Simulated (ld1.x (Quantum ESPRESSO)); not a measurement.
**Pseudopotential generation for ytterbium: PAW, PBE**

Task: generate the file, and judge it by its errors in other configurations, its logarithmic derivatives, its ghosts and its cutoff.

Program: ld1.x (Quantum ESPRESSO) 7.5. Reference atom: PBE, scalar-relativistic, spherical and spin-unpolarised. All values are calculated.

## (1) Settings

The settings as typed:

- element: ytterbium (Yb, Z = 70)
- type: PAW
- frozen core: [Kr] 4d10
- valence charge: 24
- reference configuration: 4f14 5s2 5p6 5d0 6s1 6p0 (charge +1)
- partial waves: 5s (bound): rcut 1.65, rcutus 1.80 bohr; 6s (bound): rcut 1.65, rcutus 1.80 bohr; 5p (bound): rcut 2.45, rcutus 2.80 bohr; 6p (bound, empty): rcut 2.45, rcutus 2.80 bohr; 5d (bound, empty): rcut 0.60, rcutus 0.65 bohr; 5d channel at -0.1 Ry: rcut 0.60, rcutus 0.65 bohr; 4f (bound): rcut 0.90, rcutus 1.20 bohr; 4f channel at 3.15 Ry: rcut 0.90, rcutus 1.20 bohr
- local potential: all-electron potential smoothed inside 1.10 bohr (lloc = -1)
- core correction: Bessel-smoothed model core inside 0.30 bohr
- augmentation charge: PSQ, inside the norm-conserving radii

The outer shells as boxes (Hund's rule for the drawing; the calculation is spin-unpolarised):

```
[Kr] core
4d [↑↓][↑↓][↑↓][↑↓][↑↓]
4f [↑↓][↑↓][↑↓][↑↓][↑↓][↑↓][↑↓]
5s [↑↓]
5p [↑↓][↑↓][↑↓]
5d [  ][  ][  ][  ][  ]
6s [↑ ]
6p [  ][  ][  ]
```

An earlier all-electron run gives the scale for the radii.

All-electron outer shells of the reference configuration (PBE, scalar-relativistic, ld1.x):

| shell | level (eV) | outermost node (bohr) | outermost maximum (bohr) |
| --- | --- | --- | --- |
| 4p | -344.95 | 0.26 | 0.48 |
| 4d | -184.64 | 0.24 | 0.49 |
| 5s | -61.73 | 0.58 | 1.07 |
| 5p | -34.22 | 0.62 | 1.24 |
| 4f | -9.74 | – | 0.49 |
| 6s | -9.28 | 1.46 | 3.05 |
| 5d | -6.46 | 0.70 | 1.97 |
| 6p | -5.53 | 1.78 | 4.06 |

## (2) The generation run

Yb.in reads:

```
 &input
   title='Yb', zed=70., rel=1, dft='PBE', iswitch=3,
   config='[Xe] 4f14 5d0 6s1 6p0',
   nld=4, rlderiv=3.05, eminld=-7.0, emaxld=5.0, deld=0.02
 /
 &inputp
   pseudotype=3, lpaw=.true., tm=.true., lloc=-1, rcloc=1.10,
   nlcc=.true., new_core_ps=.true., rcore=0.30,
   which_augfun='PSQ', rmatch_augfun_nc=.true.,
   file_pseudopw='Yb.UPF', file_wfcaegen='ae.wfc', file_wfcncgen='nc.wfc', file_beta='beta', file_chi='chi', file_wfcusgen='us.wfc'
 /
8
5S  1  0   2.00   0.00  1.65  1.80  0.0
6S  2  0   1.00   0.00  1.65  1.80  0.0
5P  2  1   6.00   0.00  2.45  2.80  0.0
6P  3  1   0.00   0.00  2.45  2.80  0.0
5D  3  2   0.00   0.00  0.60  0.65  0.0
5D  3  2   0.00  -0.10  0.60  0.65  0.0
4F  4  3  14.00   0.00  0.90  1.20  0.0
4F  4  3   0.00   3.15  0.90  1.20  0.0
 &test
   configts(1)='4f14 5s2 5p6 5d0 6s1 6p0'
 /
```

Command:

```console
ld1.x < Yb.in > Yb.out
```

The output, Yb.out (without the banner and most projector matrices):

```text
     Program LD1 v.7.5
     --------------------------- All-electron run ----------------------------

     Yb
     scalar relativistic calculation

     atomic number is 70.00
     dft =PBE   lsd =0 sic =0 latt =0  beta=0.20 tr2=1.0E-14
     Exchange-correlation= PBE
                           (   1   4   3   4   0   0   0)
     mesh =1269 r(mesh) =  99.63413 a.u. xmin = -7.00 dx = 0.01250
     1 Ry =  13.60569312 eV, c = 137.03599908

     n l     nl                  e(Ry)          e(Ha)          e(eV)
     1 0     1S 1( 2.00)     -4501.9811     -2250.9905    -61252.5730
     2 0     2S 1( 2.00)      -763.1497      -381.5749    -10383.1812
     2 1     2P 1( 6.00)      -672.5834      -336.2917     -9150.9628
     3 0     3S 1( 2.00)      -172.3927       -86.1963     -2345.5219
     3 1     3P 1( 6.00)      -145.0970       -72.5485     -1974.1458
     4 0     4S 1( 2.00)       -34.3105       -17.1553      -466.8186
     4 1     4P 1( 6.00)       -25.3537       -12.6769      -344.9551
     3 2     3D 1(10.00)      -111.8909       -55.9454     -1522.3526
     5 0     5S 1( 2.00)        -4.5371        -2.2686       -61.7305
     5 1     5P 1( 6.00)        -2.5148        -1.2574       -34.2158
     4 2     4D 1(10.00)       -13.5711        -6.7855      -184.6440
     4 3     4F 1(14.00)        -0.7159        -0.3580        -9.7407
     5 2     5D 1( 0.00)        -0.4747        -0.2374        -6.4587
     6 0     6S 1( 1.00)        -0.6817        -0.3408        -9.2744
     6 1     6P 1( 0.00)        -0.4064        -0.2032        -5.5297

     final scf error:  5.1E-15 reached in  43 iterations

     Etot =  -28119.138079 Ry,  -14059.569039 Ha, -382580.363581 eV

     Ekin =   30647.764843 Ry,   15323.882422 Ha,  416984.083362 eV
     Encl =  -69189.645969 Ry,  -34594.822984 Ha, -941373.090342 eV
     Eh   =   11008.011523 Ry,    5504.005762 Ha,  149771.626680 eV
     Exc  =    -585.268476 Ry,    -292.634238 Ha,   -7962.983281 eV

     normalization and overlap integrals

     s(1S/1S) =  1.000000  <r> =   0.0197  <r2> =    0.0005  r(max) =   0.0123
     s(2S/2S) =  1.000000  <r> =   0.0833  <r2> =    0.0082  r(max) =   0.0708
     s(2P/2P) =  1.000000  <r> =   0.0741  <r2> =    0.0067  r(max) =   0.0572
     s(3S/3S) =  1.000000  <r> =   0.2167  <r2> =    0.0537  r(max) =   0.1997
     s(3P/3P) =  1.000000  <r> =   0.2162  <r2> =    0.0542  r(max) =   0.1972
     s(4S/4S) =  1.000000  <r> =   0.4879  <r2> =    0.2688  r(max) =   0.4557
     s(4P/4P) =  1.000000  <r> =   0.5183  <r2> =    0.3057  r(max) =   0.4790
     s(3D/3D) =  1.000000  <r> =   0.1961  <r2> =    0.0451  r(max) =   0.1595
     s(5S/5S) =  1.000000  <r> =   1.2081  <r2> =    1.6460  r(max) =   1.0661
     s(5P/5P) =  1.000000  <r> =   1.4473  <r2> =    2.3921  r(max) =   1.2386
     s(4D/4D) =  1.000000  <r> =   0.5601  <r2> =    0.3644  r(max) =   0.4912
     s(4F/4F) =  1.000000  <r> =   0.7861  <r2> =    0.8607  r(max) =   0.4851
     s(5D/5D) =  1.000000  <r> =   2.8126  <r2> =    9.7017  r(max) =   1.9670
     s(6S/6S) =  1.000000  <r> =   3.5435  <r2> =   14.1724  r(max) =   3.0465
     s(6P/6P) =  1.000000  <r> =   4.6853  <r2> =   24.7785  r(max) =   4.0613

     ------------------------ End of All-electron run ------------------------

     --------------------- Generating PAW atomic setup --------------------

      Generating local potential from pseudized AE potential:
      Matching radius rcloc =   1.1000

      Local pseudo, rcloc= 1.107 Estimated cut-off energy=    20.14 Ry

      Computing core charge for nlcc:

       r > 0.30 : true rho core
      Core charge pseudized with two Bessel functions
      Integrated core pseudo-charge :  36.57
      Wfc-us  5S rcutus= 1.780  Estimated cut-off energy=    16.94 Ry
      Wfc-us  6S rcutus= 1.780  Estimated cut-off energy=    33.21 Ry
      Wfc-us  5P rcutus= 2.791  Estimated cut-off energy=    11.28 Ry
      Wfc-us  6P rcutus= 2.791  Estimated cut-off energy=    21.30 Ry
      Wfc-us  5D rcutus= 0.655  Estimated cut-off energy=   339.61 Ry
      Wfc-us  5D rcutus= 0.655  Estimated cut-off energy=   342.64 Ry
      Wfc-us  4F rcutus= 1.193  Estimated cut-off energy=   111.51 Ry
      Wfc-us  4F rcutus= 1.193  Estimated cut-off energy=   191.23 Ry

     Required augmentation: PSQ   radius:    2.800000

     Q pseudized with Bessel functions
     Expected ecutrho=    1272.4485 due to l1=  2   l2=  3

     Estimated PAW energy =-1010.955394 Ryd

     The PAW screened D coefficients
    19.83023     7.83996     0.00000     0.00000     0.00000     0.00000
     0.00000     0.00000
     7.83996     3.09758     0.00000     0.00000     0.00000     0.00000
     0.00000     0.00000
     0.00000     0.00000    -0.70947     2.05382     0.00000     0.00000
     0.00000     0.00000
     0.00000     0.00000     2.05382     2.98055     0.00000     0.00000
     0.00000     0.00000
     0.00000     0.00000     0.00000     0.00000    -0.52235    -2.16936
     0.00000     0.00000
     0.00000     0.00000     0.00000     0.00000    -2.16936    -9.01049
     0.00000     0.00000
     0.00000     0.00000     0.00000     0.00000     0.00000     0.00000
    -2.80266    -2.78937
     0.00000     0.00000     0.00000     0.00000     0.00000     0.00000
    -2.78937   -12.78508

     The PAW descreened D coefficients (US)
     3.39081     0.66031     0.00000     0.00000     0.00000     0.00000
     0.00000     0.00000
     0.66031     0.32669     0.00000     0.00000     0.00000     0.00000
     0.00000     0.00000
     0.00000     0.00000     7.73972    -0.09947     0.00000     0.00000
     0.00000     0.00000
     0.00000     0.00000    -0.09947    -7.05617     0.00000     0.00000
     0.00000     0.00000
     0.00000     0.00000     0.00000     0.00000    -0.48165    -2.00361
     0.00000     0.00000
     0.00000     0.00000     0.00000     0.00000    -2.00361    -8.33589
     0.00000     0.00000
     0.00000     0.00000     0.00000     0.00000     0.00000     0.00000
    15.38853     6.00903
     0.00000     0.00000     0.00000     0.00000     0.00000     0.00000
     6.00903   -12.13509

     ------------------- End of pseudopotential generation -------------------

     [... the all-electron block is printed once more ...]


     Computing logarithmic derivative in   3.06569

       Warning: n=3, l=2 expected 0 nodes, found 1
       Setting wfc to zero for this iteration
       (This warning will only be printed once per wavefunction)

       Zero norm: self consistency problem; state:  4 (l=  2, j=0.0)
     Computing logarithmic derivative in   3.06569
     Computing the partial wave expansion
     R is outside the sphere for l=    0 j= 0.00
     R is outside the sphere for l=    0 j= 0.00
     R is outside the sphere for l=    1 j= 0.00
     R is outside the sphere for l=    1 j= 0.00
     R is outside the sphere for l=    2 j= 0.00
     R is outside the sphere for l=    2 j= 0.00
     R is outside the sphere for l=    3 j= 0.00
     R is outside the sphere for l=    3 j= 0.00

     ---------------------- Testing the pseudopotential ----------------------

     Yb
     scalar relativistic calculation

     atomic number is 70.00   valence charge is 24.00
     dft = SLA  PW   PBX  PBC   lsd =0 sic =0 latt =0  beta=0.20 tr2=1.0E-14
     mesh =1269 r(mesh) =  99.63413 xmin = -7.00 dx = 0.01250

     n l     nl             e AE (Ry)        e PS (Ry)    De AE-PS (Ry)
     4 3     4F   1(14.00)       -0.71593       -0.71597        0.00005
     1 0     5S   1( 2.00)       -4.53711       -4.53715        0.00004
     2 1     5P   1( 6.00)       -2.51482       -2.51486        0.00004
     3 2     5D   1( 0.00)       -0.47471       -0.47471        0.00000
     2 0     6S   1( 1.00)       -0.68165       -0.68167        0.00002
     3 1     6P   1( 0.00)       -0.40642       -0.40646        0.00004

     eps = 1.5E-16  iter =  8

     Etot =  -28119.138079 Ry,  -14059.569039 Ha, -382580.363581 eV
     Etotps = -1010.955377 Ry,    -505.477688 Ha,  -13754.748620 eV

     Ekin =     891.988800 Ry,     445.994400 Ha,   12136.125882 eV
     Encl =   -1785.731140 Ry,    -892.865570 Ha,  -24296.109894 eV
     Ehrt =     468.055339 Ry,     234.027669 Ha,    6368.217303 eV
     Ecxc =    -585.268375 Ry,    -292.634188 Ha,   -7962.981911 eV
     (Ecc =    -237.784436 Ry,    -118.892218 Ha,   -3235.222065 eV)

     ---------------------- End of pseudopotential test ----------------------
```

Run time: 2.1 s. Hardware: 1 thread of Neoverse-V2, shared host. This counts the later configuration tests of the new file too.

Partial waves on a coarse radial grid (AE all-electron, PS pseudo):

```
r (bohr)    6s AE    6s PS
   0.140  -0.1066  -0.1609
   0.280   0.0735  -0.3016
   0.420   0.1623  -0.4052
   0.560   0.0074  -0.4619
   0.700  -0.1683  -0.4692
   0.840  -0.2669  -0.4318
   0.980  -0.2812  -0.3594
   1.120  -0.2335  -0.2638
   1.260  -0.1480  -0.1561
   1.400  -0.0446  -0.0449
   1.540   0.0634   0.0640
   1.680   0.1671   0.1672
   1.820   0.2617   0.2617
   1.960   0.3446   0.3446
   2.100   0.4149   0.4149
   2.240   0.4727   0.4727
   2.380   0.5187   0.5187
   2.520   0.5537   0.5537
   2.660   0.5789   0.5789
   2.800   0.5953   0.5953
   2.940   0.6042   0.6042
   3.080   0.6066   0.6066
   3.220   0.6033   0.6033
   3.360   0.5953   0.5953
   3.500   0.5833   0.5833
   3.640   0.5681   0.5681
```

## (3) Configuration tests

Yb.test.in reads:

```
 &input
   title='Yb', zed=70., rel=1, dft='PBE', iswitch=2,
   config='[Xe] 4f14 5d0 6s1 6p0'
 /
 &test
   file_pseudo='Yb.UPF', nconf=8,
   configts(1)='4f14 5s2 5p6 5d0 6s1 6p0',
   configts(2)='4f14 5s2 5p6 5d0 6s2 6p0',
   configts(3)='4f14 5s2 5p6 5d0 6s0 6p0',
   configts(4)='4f13 5s2 5p6 5d0 6s0 6p0',
   configts(5)='4f12 5s2 5p6 5d0 6s0 6p0',
   configts(6)='4f14 5s2 5p5 5d0 6s2 6p0',
   configts(7)='4f14 5s2 5p6 5d0 6s0 6p1',
   configts(8)='4f14 5s2 5p6 5d0 6s1.5 6p0'
 /
```

Command:

```console
ld1.x < Yb.test.in > Yb.test.out
```

Yb.test.out, the pseudopotential blocks, each with the warnings that came before it:

```text
     Warning: n=3, l=2 expected 0 nodes, found 1
     ---------------------- Testing the pseudopotential ----------------------

     Yb
     scalar relativistic calculation

     atomic number is 70.00   valence charge is 24.00
     dft =SLA  PW   PBX  PBC   lsd =0 sic =0 latt =0  beta=0.20 tr2=1.0E-14
     mesh =1269 r(mesh) =  99.63413 xmin = -7.00 dx = 0.01250

     n l     nl             e AE (Ry)        e PS (Ry)    De AE-PS (Ry)
     4 3     4F   1(14.00)       -0.71593       -0.71597        0.00005
     1 0     5S   1( 2.00)       -4.53711       -4.53715        0.00004
     2 1     5P   1( 6.00)       -2.51482       -2.51486        0.00004
     3 2     5D   1( 0.00)       -0.47471       -0.47471        0.00000
     2 0     6S   1( 1.00)       -0.68165       -0.68167        0.00002
     3 1     6P   1( 0.00)       -0.40642       -0.40646        0.00004

     eps = 8.8E-17  iter =  8

     Etot =  -28119.138079 Ry,  -14059.569039 Ha, -382580.363581 eV
     Etotps = -1010.955377 Ry,    -505.477689 Ha,  -13754.748621 eV

     Ekin =     891.988800 Ry,     445.994400 Ha,   12136.125881 eV
     Encl =   -1785.731140 Ry,    -892.865570 Ha,  -24296.109894 eV
     Ehrt =     468.055339 Ry,     234.027669 Ha,    6368.217303 eV
     Ecxc =    -585.268375 Ry,    -292.634188 Ha,   -7962.981911 eV
     (Ecc =    -237.784436 Ry,    -118.892218 Ha,   -3235.222065 eV)

     ---------------------- End of pseudopotential test ----------------------

     ---------------------- Testing the pseudopotential ----------------------

     Yb
     [...]
     n l     nl             e AE (Ry)        e PS (Ry)    De AE-PS (Ry)
     4 3     4F   1(14.00)       -0.22136       -0.22089       -0.00047
     1 0     5S   1( 2.00)       -4.03678       -4.03605       -0.00073
     2 1     5P   1( 6.00)       -2.01541       -2.01488       -0.00054
     3 2     5D   1( 0.00)       -0.04894       -0.04894        0.00000
     2 0     6S   1( 2.00)       -0.28800       -0.28808        0.00008
     3 1     6P   1( 0.00)       -0.08127       -0.08357        0.00230

     eps = 5.9E-16  iter = 16

     Etot =  -28119.618122 Ry,  -14059.809061 Ha, -382586.894904 eV
     Etotps = -1011.435670 Ry,    -505.717835 Ha,  -13761.283341 eV
     dEtot_ae =      -0.480043 Ry
     dEtot_ps =      -0.480293 Ry,   Delta E=       0.000250 Ry

     [...]
     ---------------------- End of pseudopotential test ----------------------

     ---------------------- Testing the pseudopotential ----------------------

     Yb
     [...]
     n l     nl             e AE (Ry)        e PS (Ry)    De AE-PS (Ry)
     4 3     4F   1(14.00)       -1.29606       -1.30216        0.00610  !
     1 0     5S   1( 2.00)       -5.12455       -5.12984        0.00528  !
     2 1     5P   1( 6.00)       -3.09810       -3.10216        0.00406
     3 2     5D   1( 0.00)       -0.98342       -0.98342        0.00000
     2 0     6S   1( 0.00)       -1.12126       -1.12194        0.00067
     3 1     6P   1( 0.00)       -0.76823       -0.77901        0.01078  !

     eps = 9.7E-15  iter = 12

     Etot =  -28118.238053 Ry,  -14059.119027 Ha, -382568.118113 eV
     Etotps = -1010.054706 Ry,    -505.027353 Ha,  -13742.494366 eV
     dEtot_ae =       0.900025 Ry
     dEtot_ps =       0.900671 Ry,   Delta E=      -0.000646 Ry

     [...]
     ---------------------- End of pseudopotential test ----------------------
```

5 tests gave no usable energy difference (4f13 5s2 5p6 5d0 6s0 6p0; 4f12 5s2 5p6 5d0 6s0 6p0; 4f14 5s2 5p5 5d0 6s2 6p0; 4f14 5s2 5p6 5d0 6s0 6p1; others); the test run stopped with "negative rho".

Energies count from the reference configuration 4f14 5s2 5p6 5d0 6s1 6p0; the error is all-electron less pseudo.

```csv
valence configuration,charge,ΔE all-electron (eV),error AE − PS (meV)
4f14 5s2 5p6 5d0 6s2 6p0,0,-6.531,+3.4
4f14 5s2 5p6 5d0 6s0 6p0,+2,12.245,-8.8
```

## (4) Logarithmic derivatives

Taken from the files of the generation run. The phase is arctan(r·u′/u) with u = r·R, unwrapped, with energies in Ry. A pole is an energy at which the radial function vanishes at the test radius. The pseudo phase is shifted by a multiple of π to meet the all-electron one at the reference energy. Levels narrower than the energy grid can be missing from the poles. Left out: s, p, where the overlap operator is not positive , so their phases aren't trusted. The last column is the largest difference on the grid between −1 and +1 Ry.

| channel | radius (bohr) | reference (Ry) | poles AE | poles PS | window around the reference with phases within 0.05 rad (Ry) | largest difference near zero (rad) |
| --- | --- | --- | --- | --- | --- | --- |
| d | 3.07 | -0.47 | 0.12, 4.78 | 0.12, 4.76 | the whole range | 0.000 |
| f | 3.07 | -0.72 | -0.70, 2.81 | -0.70, 2.81 | the whole range | 0.000 |

Phases (rad) along the scan:

```
E (Ry)    f AE    f PS    d AE    d PS
 -7.00   1.450   1.450   1.443   1.443
 -6.48   1.445   1.445   1.437   1.437
 -5.96   1.440   1.440   1.431   1.431
 -5.44   1.434   1.434   1.424   1.424
 -4.92   1.427   1.427   1.415   1.415
 -4.40   1.420   1.420   1.405   1.405
 -3.88   1.411   1.411   1.393   1.393
 -3.36   1.400   1.400   1.377   1.377
 -2.84   1.386   1.386   1.355   1.355
 -2.32   1.369   1.369   1.324   1.324
 -1.80   1.345   1.345   1.272   1.272
 -1.28   1.310   1.310   1.161   1.161
 -0.76   1.060   1.060   0.661   0.661
 -0.24  -1.922  -1.922  -1.301  -1.300
  0.28  -2.089  -2.089  -1.630  -1.630
  0.80  -2.608  -2.608  -1.776  -1.776
  1.32  -3.955  -3.955  -1.964  -1.964
  1.84  -4.465  -4.465  -2.526  -2.530
  2.36  -4.631  -4.631  -3.951  -3.957
  2.88  -4.723  -4.723  -4.416  -4.418
  3.40  -4.797  -4.797  -4.563  -4.565
  3.92  -4.884  -4.884  -4.638  -4.639
  4.44  -5.046  -5.046  -4.687  -4.688
  4.96  -5.676  -5.676  -4.725  -4.726
```

## (5) Plane-wave convergence, by spherical Bessel functions

A separate test, outside the generator: the pseudo-atom's Hamiltonian at the reference potential is diagonalised in spherical Bessel functions j_l(qr) that vanish at 20 bohr, with q² up to the cutoff.

No cutoffs are read. The overlap operator is not positive in s, p (lowest eigenvalue -1.078), so the test is not defined there. Ghost test: ghost state, bound below the all-electron valence or empty levels of the same l: d at -184.3 eV (s, p not tested).

## (6) Summary of results

| quantity | value |
| --- | --- |
| cutoffs | not determined |
| bound ghosts | d at -184.26 eV |
| largest test error (AE − PS) | -8.8 meV, for 4f14 5s2 5p6 5d0 6s0 6p0 (5 tests unsolved) |
| largest phase difference near zero energy, channels read | 0.000 rad |
| lowest eigenvalue of the overlap (Bessel basis) | -1.078 (p) |
| density cutoff estimated by the generator | 1272 Ry |

Close by lies the frozen 4d level (-184.6 eV). The overlap operator is not positive definite in s, p, so a plane-wave run would break down once the basis is large enough. The worst unpolarised test, 4f14 5s2 5p6 5d0 6s0 6p0, is off by 8.8 meV on 12.2 eV; by total energies transferability rates as good where solved. Atomic tests can pass in spite of a ghost, since they solve only for the levels asked. The test run broke off, so later configurations gave nothing; the verdict rests on few tests. No cutoffs are read. Near zero energy the phases of the channels with partial waves that could be evaluated agree within 0.001 rad. These are tests on the free atom; a crystal test is still owed.
